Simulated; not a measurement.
# RbCaH3: the cost of one run

Program: an electronic-structure code. Level of theory: DFT PBE, scalar-relativistic, plane waves, PAW. These are calculated values, not measurements.

17 further runs of the same task are left out: 17 set aside as unsound or not needed.

### Step 1. The structure to begin with

Symmetry: Pm-3m, No. 221, cubic system. The conventional cell has a = 4.540 Å, b = 4.540 Å, c = 4.540 Å, α = 90.00°, β = 90.00°, γ = 90.00°. Rb (site symmetry m-3m) has 12 H at 3.21 Å as nearest neighbours. Around Ca (site symmetry m-3m) lie 6 H at 2.27 Å. H (site symmetry 4/mmm) is surrounded by 2 Ca at 2.27 Å and 4 Rb at 3.21 Å.

Coordinates:

```cif
data_structure
_symmetry_space_group_name_H-M 'Pm-3m'
_symmetry_Int_Tables_number 221
_cell_length_a 4.5403
_cell_length_b 4.5403
_cell_length_c 4.5403
_cell_angle_alpha 90.000
_cell_angle_beta 90.000
_cell_angle_gamma 90.000
_cell_volume 93.60
loop_
_atom_site_label
_atom_site_type_symbol
_atom_site_symmetry_multiplicity
_atom_site_Wyckoff_symbol
_atom_site_fract_x
_atom_site_fract_y
_atom_site_fract_z
_atom_site_occupancy
Rb1 Rb 1 a 0.00000 0.00000 0.00000 1
Ca1 Ca 1 b 0.50000 0.50000 0.50000 1
H1 H 3 c 0.00000 0.50000 0.50000 1
```

It is the result of an earlier relaxation at this level (volume 18.72 Å³/atom; gap on the mesh: 3.28 eV).

### Step 2. Plan of the line

The energy is mapped over volume and the cell's shape.

The axes are (1) volume per atom: 7 values from 16.47 to 20.96 Å³; (2) c/a of the conventional cell: 7 values from 0.886 to 1.128.

Nothing else is relaxed (symmetry fixes all fractional coordinates). Energies count from the relaxed crystal. Points are written as (first, second).

### Step 3. The run at (16.47 Å³, 1.000)

Contents of input.yaml:

```yaml
crystal:
  lattice:
    - [4.3509180253, 0.0, 0.0]
    - [0.0, 4.3509180253, 0.0]
    - [0.0, 0.0, 4.3509180253]
  atoms:
    - { symbol: Rb, position: [0.0, 0.0, 0.0] }
    - { symbol: Ca, position: [0.5, 0.5, 0.5] }
    - { symbol: H, position: [0.0, 0.5, 0.5] }
    - { symbol: H, position: [0.5, 0.0, 0.5] }
    - { symbol: H, position: [0.5, 0.5, 0.0] }
basis:
  ecutwfc: 520.0
kpoints:
  mp_grid: { grid: [6, 6, 6] }
hamiltonian:
  xc: pbe
scf:
  occupations: { method: gaussian, width: 0.05 }
output:
  forces: true
  stress: true
  eigenvalues: true
```

Command:

```
> dft run input.yaml --threads 1 --pin off --max-ram 2048MiB --backend cpu --events-out ev --progress --plain --runs-dir out
```

What time and memory should one allow on 1 thread of Arm Neoverse V1, shared host?

About 3.3 s, with a peak of 0.34 GiB.
